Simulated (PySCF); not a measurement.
# C₈H₉F: runs on many settings, part 2 of 2

PySCF 2.14.0. Atoms count from 0.

## 4. Indirect couplings: KT2/cc-pVDZ

Job settings and geometry (Å):

```
{"job": {"kind": "j", "xc": "KT2", "basis": "cc-pVDZ"}, "charge": 0, "multiplicity": 1}
C     -0.818951     1.941375    -0.202105
C      0.060084     0.728022    -0.168039
C      1.396826     0.820331    -0.528432
C      2.224911    -0.288218    -0.504281
C      1.718882    -1.515155    -0.116872
C      0.387767    -1.625533     0.244338
C     -0.443985    -0.515893     0.221747
C     -1.890723    -0.635190     0.613753
F     -2.229650    -1.915312     0.970352
H     -0.254931     2.811928    -0.527302
H     -1.653369     1.794968    -0.887820
H     -1.233013     2.147112     0.784786
H      1.794442     1.777651    -0.833452
H      3.262338    -0.192041    -0.788014
H      2.355484    -2.386699    -0.095465
H     -0.014631    -2.580605     0.546359
H     -2.120934    -0.000048     1.478866
H     -2.549305    -0.360376    -0.220077
```

Method: KT2/cc-pVDZ indirect spin-spin coupling, non-relativistic, gas phase.

Standard output:

```text
coarse grid: 15360 points
cycle   1  E = -416.8412942526  dE =  1.225e+00  |g| = 7.178e-01  |ddm| = 8.811e+00
cycle   2  E = -416.6812486563  dE =  1.600e-01  |g| = 1.172e+00  |ddm| = 3.399e+00
cycle   3  E = -416.9491820532  dE = -2.679e-01  |g| = 1.752e-01  |ddm| = 2.052e+00
cycle   4  E = -416.9558411274  dE = -6.659e-03  |g| = 6.674e-02  |ddm| = 3.769e-01
cycle   5  E = -416.9568619384  dE = -1.021e-03  |g| = 3.251e-02  |ddm| = 1.454e-01
cycle   6  E = -416.9571531268  dE = -2.912e-04  |g| = 5.284e-03  |ddm| = 5.589e-02
cycle   7  E = -416.9571598678  dE = -6.741e-06  |g| = 1.872e-03  |ddm| = 1.006e-02
final grid: 149616 points
cycle   8  E = -416.9885445485  dE = -1.261e-04  |g| = 1.768e-02  |ddm| = 2.270e-01
cycle   9  E = -416.9884088502  dE =  1.357e-04  |g| = 3.228e-02  |ddm| = 7.689e-02
cycle  10  E = -416.9886000103  dE = -1.912e-04  |g| = 3.505e-03  |ddm| = 4.999e-02
cycle  11  E = -416.9886035256  dE = -3.515e-06  |g| = 9.019e-04  |ddm| = 6.614e-03
cycle  12  E = -416.9886037426  dE = -2.171e-07  |g| = 2.022e-04  |ddm| = 1.677e-03
cycle  13  E = -416.9886037535  dE = -1.086e-08  |g| = 4.436e-05  |ddm| = 4.148e-04
cycle  14  E = -416.9886037539  dE = -3.871e-10  |g| = 2.219e-05  |ddm| = 9.784e-05
converged SCF energy = -416.9886037539

Indirect spin-spin couplings (Hz)
  i      j    bonds     total        FC       PSO       DSO        SD
  0 C    8 F    4     -0.814    -0.496    -0.222    -0.197     0.101
  0 C    9 H    1    132.905   131.410     0.759     0.736         -
  0 C   10 H    1    130.824   129.230     0.831     0.763         -
  0 C   11 H    1    130.877   129.283     0.831     0.763         -
  0 C   12 H    3      3.975     4.010    -0.103     0.068         -
  0 C   13 H    4      0.193     0.271     0.217    -0.296         -
  0 C   14 H    5      0.440     0.556     0.205    -0.320         -
  0 C   15 H    4      0.803     0.900     0.224    -0.321         -
  1 C    8 F    3      1.721     2.190    -0.666    -0.239     0.436
  1 C    9 H    2     -3.595    -3.372    -0.203    -0.020         -
  1 C   10 H    2     -4.504    -4.512    -0.010     0.017         -
  1 C   11 H    2     -4.499    -4.506    -0.010     0.017         -
  1 C   12 H    2     -0.670     0.523    -1.003    -0.190         -
  1 C   13 H    3      5.446     5.718     0.168    -0.440         -
  1 C   14 H    4     -1.929    -1.775     0.231    -0.385         -
  1 C   15 H    3      4.129     4.373     0.175    -0.419         -
  1 C   16 H    3      1.849     1.925    -0.182     0.107         -
  1 C   17 H    3      1.850     1.925    -0.181     0.107         -
  2 C    8 F    4      2.152     1.063     0.914    -0.234     0.410
  2 C    9 H    3      4.970     5.115    -0.333     0.189         -
  2 C   10 H    3      3.524     3.704     0.088    -0.268         -
  2 C   11 H    3      3.544     3.724     0.090    -0.270         -
  2 C   12 H    1    144.677   143.556     0.103     1.018         -
  2 C   13 H    2     -0.439     0.733    -0.860    -0.312         -
  2 C   14 H    3      5.406     5.705     0.192    -0.491         -
  2 C   15 H    4     -1.663    -1.517     0.260    -0.406         -
  2 C   16 H    4     -1.492    -1.412     0.129    -0.210         -
  2 C   17 H    4     -1.495    -1.415     0.129    -0.209         -
  3 C    8 F    5      0.390     0.484     0.128    -0.201    -0.021
  3 C   10 H    4     -1.103    -0.981     0.150    -0.272         -
  3 C   11 H    4     -1.088    -0.966     0.150    -0.272         -
  3 C   12 H    2     -0.538     0.639    -0.877    -0.299         -
  3 C   13 H    1    145.175   144.108     0.131     0.935         -
  3 C   14 H    2     -0.275     0.924    -0.861    -0.338         -
  3 C   15 H    3      5.800     6.083     0.189    -0.472         -
  3 C   16 H    5      1.613     1.714     0.128    -0.229         -
  3 C   17 H    5      1.619     1.719     0.128    -0.228         -
  4 C    8 F    4      1.801     1.876     0.024    -0.165     0.066
  4 C   10 H    5      1.537     1.648     0.127    -0.238         -
  4 C   11 H    5      1.524     1.635     0.127    -0.238         -
  4 C   12 H    3      5.502     5.802     0.190    -0.490         -
  4 C   13 H    2     -0.618     0.585    -0.867    -0.335         -
  4 C   14 H    1    146.657   145.598     0.118     0.941         -
  4 C   15 H    2     -0.702     0.431    -0.863    -0.270         -
  4 C   16 H    4     -1.387    -1.267     0.149    -0.270         -
  4 C   17 H    4     -1.393    -1.272     0.149    -0.270         -
  5 C    8 F    3      8.156    10.042    -2.135     0.169     0.080
  5 C    9 H    4      0.630     0.750     0.191    -0.311         -
  5 C   10 H    4     -1.463    -1.370     0.130    -0.223         -
  5 C   11 H    4     -1.454    -1.361     0.130    -0.224         -
  5 C   12 H    4     -1.571    -1.423     0.265    -0.413         -
  5 C   13 H    3      5.378     5.673     0.187    -0.482         -
  5 C   14 H    2      0.338     1.509    -0.881    -0.290         -
  5 C   15 H    1    147.053   145.991    -0.035     1.097         -
  5 C   16 H    3      2.250     2.382     0.128    -0.259         -
  5 C   17 H    3      2.255     2.386     0.127    -0.258         -
  6 C    8 F    2     14.582    15.351    -1.836     0.093     0.974
  6 C    9 H    3      4.044     4.229     0.178    -0.363         -
  6 C   10 H    3      2.248     2.348    -0.180     0.080         -
  6 C   11 H    3      2.243     2.343    -0.181     0.081         -
  6 C   12 H    3      3.851     4.090     0.183    -0.422         -
  6 C   13 H    4     -1.989    -1.827     0.210    -0.373         -
  6 C   14 H    3      5.385     5.646     0.162    -0.423         -
  6 C   15 H    2     -1.860    -0.699    -1.041    -0.120         -
  6 C   16 H    2     -1.512    -1.465    -0.142     0.095         -
  6 C   17 H    2     -1.553    -1.507    -0.143     0.097         -
  7 C    8 F    1   -175.649  -216.760    22.945     0.871    17.294
  7 C    9 H    4      1.010     1.019     0.232    -0.241         -
  7 C   12 H    4      1.390     1.458     0.202    -0.269         -
  7 C   13 H    5      0.358     0.454     0.194    -0.290         -
  7 C   14 H    4      0.189     0.281     0.191    -0.282         -
  7 C   15 H    3      2.757     2.744    -0.043     0.056         -
  7 C   16 H    1    150.503   149.806    -0.454     1.151         -
  7 C   17 H    1    150.376   149.678    -0.454     1.152         -
  8 F    9 H    5     -0.425    -0.142     0.775    -1.133     0.075
  8 F   10 H    5     -0.520    -0.079     0.082    -0.582     0.059
  8 F   11 H    5     -0.515    -0.074     0.080    -0.581     0.059
  8 F   12 H    5      1.298     1.421     0.867    -1.071     0.081
  8 F   15 H    4      1.371     1.754    -1.991     1.584     0.024
  8 F   16 H    2     41.367    36.254     9.666    -0.888    -3.665
  8 F   17 H    2     41.391    36.283     9.664    -0.887    -3.669
  9 H   10 H    2    -12.959   -12.531     1.976    -2.404         -
  9 H   11 H    2    -12.941   -12.512     1.977    -2.405         -
  9 H   14 H    6     -0.417    -0.034     0.756    -1.139         -
  9 H   16 H    5     -0.275    -0.042     0.692    -0.925         -
  9 H   17 H    5     -0.277    -0.044     0.693    -0.926         -
 10 H   11 H    2    -15.058   -14.730     1.928    -2.257         -
 10 H   12 H    4     -1.443    -1.158     0.673    -0.959         -
 10 H   14 H    6     -1.360    -0.982     0.738    -1.117         -
 10 H   16 H    5      1.187     0.974    -0.186     0.399         -
 10 H   17 H    5      0.613    -0.150    -1.612     2.376         -
 11 H   12 H    4     -1.439    -1.150     0.680    -0.968         -
 11 H   14 H    6     -1.353    -0.974     0.739    -1.118         -
 11 H   16 H    5      0.604    -0.162    -1.616     2.382         -
 11 H   17 H    5      1.184     0.970    -0.188     0.403         -
 12 H   13 H    3      4.832     5.010     0.127    -0.305         -
 12 H   14 H    4      0.331     0.984     1.178    -1.831         -
 13 H   14 H    3      4.690     4.910     0.214    -0.434         -
 13 H   15 H    4      0.478     1.104     1.152    -1.778         -
 13 H   16 H    6     -1.363    -1.000     0.727    -1.090         -
 13 H   17 H    6     -1.366    -1.003     0.726    -1.089         -
 14 H   15 H    3      5.083     5.202     0.083    -0.201         -
 15 H   16 H    4     -1.634    -1.249     0.790    -1.176         -
 15 H   17 H    4     -1.635    -1.253     0.786    -1.168         -
 16 H   17 H    2    -11.451   -11.111     1.430    -1.770         -
```

Wall time 32 s (1 thread of Arm Neoverse V2, shared host); peak memory 0.62 GiB.

This basis has no tight s functions, so the Fermi-contact terms are rough.

Key values: J(C7,F8) -175.6 Hz, J(C7,H16) 150.4 Hz, J(C5,H15) 147.1 Hz (means over like pairs).

## 5. Shielding tensors: PBE0/6-311G**

Same as in step 4 but for these lines:

```diff
@@ -1,2 +1,2 @@
-{"job": {"kind": "j", "xc": "KT2", "basis": "cc-pVDZ"}, "charge": 0, "multiplicity": 1}
+{"job": {"kind": "nmr", "xc": "PBE0", "basis": "6-311G**", "pop": true}, "charge": 0, "multiplicity": 1}
 C     -0.818951     1.941375    -0.202105
```

Method: GIAO PBE0/6-311G** NMR shielding, non-relativistic, gas phase.

Standard output:

```text
coarse grid: 15360 points
cycle   1  E = -409.6759338849  dE =  1.443e+00  |g| = 5.702e-01  |ddm| = 3.871e+00
cycle   2  E = -409.6463417813  dE =  2.959e-02  |g| = 7.358e-01  |ddm| = 1.262e+00
cycle   3  E = -409.7422545343  dE = -9.591e-02  |g| = 9.461e-02  |ddm| = 7.510e-01
cycle   4  E = -409.7437120169  dE = -1.457e-03  |g| = 4.799e-02  |ddm| = 1.171e-01
cycle   5  E = -409.7442618189  dE = -5.498e-04  |g| = 1.516e-02  |ddm| = 5.259e-02
cycle   6  E = -409.7443181994  dE = -5.638e-05  |g| = 3.391e-03  |ddm| = 1.399e-02
cycle   7  E = -409.7443207799  dE = -2.581e-06  |g| = 6.122e-04  |ddm| = 2.902e-03
final grid: 149616 points
cycle   8  E = -409.7404572108  dE = -5.988e-05  |g| = 7.924e-03  |ddm| = 6.247e-02
cycle   9  E = -409.7404554432  dE =  1.768e-06  |g| = 8.624e-03  |ddm| = 1.444e-02
cycle  10  E = -409.7404730006  dE = -1.756e-05  |g| = 1.294e-03  |ddm| = 7.859e-03
cycle  11  E = -409.7404732550  dE = -2.544e-07  |g| = 3.475e-04  |ddm| = 1.523e-03
cycle  12  E = -409.7404732766  dE = -2.160e-08  |g| = 1.441e-04  |ddm| = 3.242e-04
cycle  13  E = -409.7404732818  dE = -5.251e-09  |g| = 3.165e-05  |ddm| = 1.479e-04
cycle  14  E = -409.7404732820  dE = -2.407e-10  |g| = 7.630e-06  |ddm| = 3.539e-05
converged SCF energy = -409.7404732820

GIAO shielding tensors (ppm)
atom      isotropic    diamagn.    paramagn.     s11        s22        s33       span
  0 C      169.527     244.889     -75.362    155.401    163.075    190.105     34.704
  1 C       53.937     259.797    -205.861    -43.634     26.013    179.431    223.066
  2 C       56.864     252.536    -195.672    -46.297     56.612    160.278    206.575
  3 C       59.092     253.450    -194.357    -49.664     47.932    179.009    228.673
  4 C       59.784     253.848    -194.064    -49.167     47.032    181.487    230.655
  5 C       63.402     250.718    -187.316    -43.069     44.342    188.932    232.001
  6 C       49.105     261.725    -212.621    -45.464     29.581    163.197    208.661
  7 C      105.220     241.796    -136.576     72.911     84.521    158.228     85.317
  8 F      442.322     466.799     -24.477    414.655    441.824    470.487     55.833
  9 H       29.824      30.216      -0.392     24.586     29.549     35.338     10.753
 10 H       29.910      30.051      -0.141     25.249     29.144     35.335     10.086
 11 H       29.912      30.056      -0.144     25.241     29.166     35.329     10.089
 12 H       24.582      32.360      -7.779     20.927     23.755     29.063      8.136
 13 H       24.535      30.230      -5.695     21.139     24.919     27.547      6.408
 14 H       24.423      30.261      -5.837     20.964     24.806     27.500      6.535
 15 H       24.132      31.956      -7.823     19.667     22.976     29.755     10.088
 16 H       26.303      29.343      -3.041     20.677     27.754     30.478      9.801
 17 H       26.307      29.341      -3.035     20.683     27.766     30.470      9.787
```

It took 30 s on 1 thread of Arm Neoverse V2, shared host; peak memory 0.91 GiB.

Key values: δ C6 141.3, C1 136.4, C2 133.5, C3 131.3, H15 7.95, H14 7.66 ppm.

## 6. Ultraviolet spectrum: PBE0/def2-SVPD

Same as in step 5 but for these lines:

```diff
@@ -1,2 +1,2 @@
-{"job": {"kind": "nmr", "xc": "PBE0", "basis": "6-311G**", "pop": true}, "charge": 0, "multiplicity": 1}
+{"job": {"kind": "uv", "xc": "PBE0", "basis": "def2-SVPD", "nstates": 6, "ntriplets": 2, "tda": true, "scf": {"aux": "sto-3g", "max_cycle": 92}}, "charge": 0, "multiplicity": 1}
 C     -0.818951     1.941375    -0.202105
```

With the program's defaults for keys left out, this is: TDA PBE0/def2-SVPD, vertical, gas phase, core orbitals frozen in the response.

Standard output:

```text
final grid: 149616 points
cycle   1  E = -415.0550016741  dE =  9.647e-01  |g| = 4.892e-01  |ddm| = 3.359e+01
cycle   2  E = -415.0967239784  dE = -4.172e-02  |g| = 4.005e-01  |ddm| = 6.740e+00
cycle   3  E = -415.1261203256  dE = -2.940e-02  |g| = 1.429e-01  |ddm| = 2.724e+00
cycle   4  E = -415.1299905476  dE = -3.870e-03  |g| = 7.103e-02  |ddm| = 1.635e+00
cycle   5  E = -415.1313989739  dE = -1.408e-03  |g| = 1.158e-02  |ddm| = 5.746e-01
cycle   6  E = -415.1314312788  dE = -3.230e-05  |g| = 2.742e-03  |ddm| = 1.069e-01
cycle   7  E = -415.1314330519  dE = -1.773e-06  |g| = 9.883e-04  |ddm| = 2.178e-02
cycle   8  E = -415.1314332778  dE = -2.259e-07  |g| = 2.360e-04  |ddm| = 6.639e-03
cycle   9  E = -415.1314332912  dE = -1.340e-08  |g| = 7.289e-05  |ddm| = 2.639e-03
cycle  10  E = -415.1314332921  dE = -9.322e-10  |g| = 5.039e-05  |ddm| = 8.391e-04
cycle  11  E = -415.1314332929  dE = -7.516e-10  |g| = 4.241e-06  |ddm| = 3.448e-04
converged SCF energy = -415.1314332929

Static polarisability (au): isotropic 77.549, principal 47.068 88.538 97.042

Singlet excitations
state   eV       nm        f      main configurations
  1   5.7853    214.3   0.01024   H->L 0.58, H-1->L+1 0.41
  2   6.4727    191.5   0.01909   H-1->L 0.60, H->L+1 0.38
  3   7.8573    157.8   0.75366   H->L+1 0.56, H-1->L 0.35
  4   7.9323    156.3   1.05654   H-1->L+1 0.54, H->L 0.37
  5   8.4261    147.1   0.00004   H->L+2 0.95
  6   8.5018    145.8   0.00002   H-1->L+2 0.94

Triplet excitations (Tamm-Dancoff, eV): 4.5791 5.0713
```

Wall time 29 s (1 thread of Arm Neoverse V2, shared host); peak memory 0.54 GiB.

The run ended normally, but its values are not to be used for the molecule: the fitting basis sto-3g is not made for Coulomb and exchange fitting here. Its HOMO lies at -6.15 eV, against -7.78 eV in step 3 (PW91/MINI), a different level, so the two don't compare directly.

## 7. Side by side: spin-spin couplings

Couplings (Hz), each a mean over the pairs like the one named, with basis size and wall time:

| run | C7–F8 | C7–H16 | C5–H15 | C4–H14 | C3–H13 | C2–H12 | C0–H9 | functions | time |
| --- | --- | --- | --- | --- | --- | --- | --- | --- | --- |
| PBE0/cc-pVDZ | -173.9 | 154.3 | 150.3 | 149.4 | 148.1 | 147.7 | 134.9 | 171 | 31 s |
| KT2/cc-pVDZ | -175.6 | 150.4 | 147.1 | 146.7 | 145.2 | 144.7 | 131.5 | 171 | 32 s |

## 8. Run by run: NMR shifts

Shifts (ppm) of some atoms, chosen among heavy atoms and hydrogens apart, means over like atoms, with basis size and wall time:

| run | C2 | C6 | C3 | C4 | C1 | H13 | H16 | functions | time |
| --- | --- | --- | --- | --- | --- | --- | --- | --- | --- |
| PW91/MINI | 108.7 | 106.9 | 106.4 | 106.2 | 103.4 | 7.90 | 4.87 | 54 | 30 s |
| PBE0/6-311G** | 133.5 | 141.3 | 131.3 | 130.6 | 136.4 | 7.55 | 5.78 | 216 | 30 s |

## 9. What came out

This closing draws on all 2 parts.

| quantity | value |
| --- | --- |
| largest coupling of the table (PBE0/cc-pVDZ) | ¹J(C,F) C7–F8, -173.9 Hz |
| ¹³C shifts against TMS (PW91/MINI) | 108.7, 106.9, 106.4, 106.2, 103.7, 103.4, 71.3, 28.7 ppm |
| ¹H shifts against TMS (PW91/MINI, means over atoms taken as alike) | 7.92, 7.90, 7.80, 7.54, 4.87, 2.25 ppm |
| ¹⁹F shifts against CFCl3 (PW91/MINI) | -291.7 ppm |
| range of J(C7,F8), mean over like pairs | -175.6 to -173.9 Hz |
| range of the shift of C6 | 106.9 to 141.3 ppm |
| property runs in this session | 5, of which 0 failed and 2 gave unsound results |

Single values in the summary come from the first run of each kind that ended normally (PBE0/cc-pVDZ; PW91/MINI), which need not be the best level. A minimal basis gives no usable values, so read them as a test of settings alone. In the run at PBE0/cc-pVDZ, the largest coupling of the table is C7–F8, -173.9 Hz, of which the Fermi-contact term gives -218.6 Hz. Couplings across rotatable bonds belong to this one conformer; where others are populated, the observed values are averages. At PW91/MINI: The widest tensor belongs to F8: span 210 ppm, with a paramagnetic part of 14 ppm. NICS(1)zz of -28 ppm above the planar ring from C1 marks a diatropic (aromatic) ring current. The coupling C7–F8, as a mean over pairs of its kind, runs from -175.6 Hz (KT2/cc-pVDZ) to -173.9 Hz (PBE0/cc-pVDZ). Across the 2 runs the shift of C6 moves most, between 106.9 (PW91/MINI) and 141.3 ppm (PBE0/6-311G**). A minimal basis is unusable for shieldings, so that end is no result. Couplings from bases without tight functions are rough.
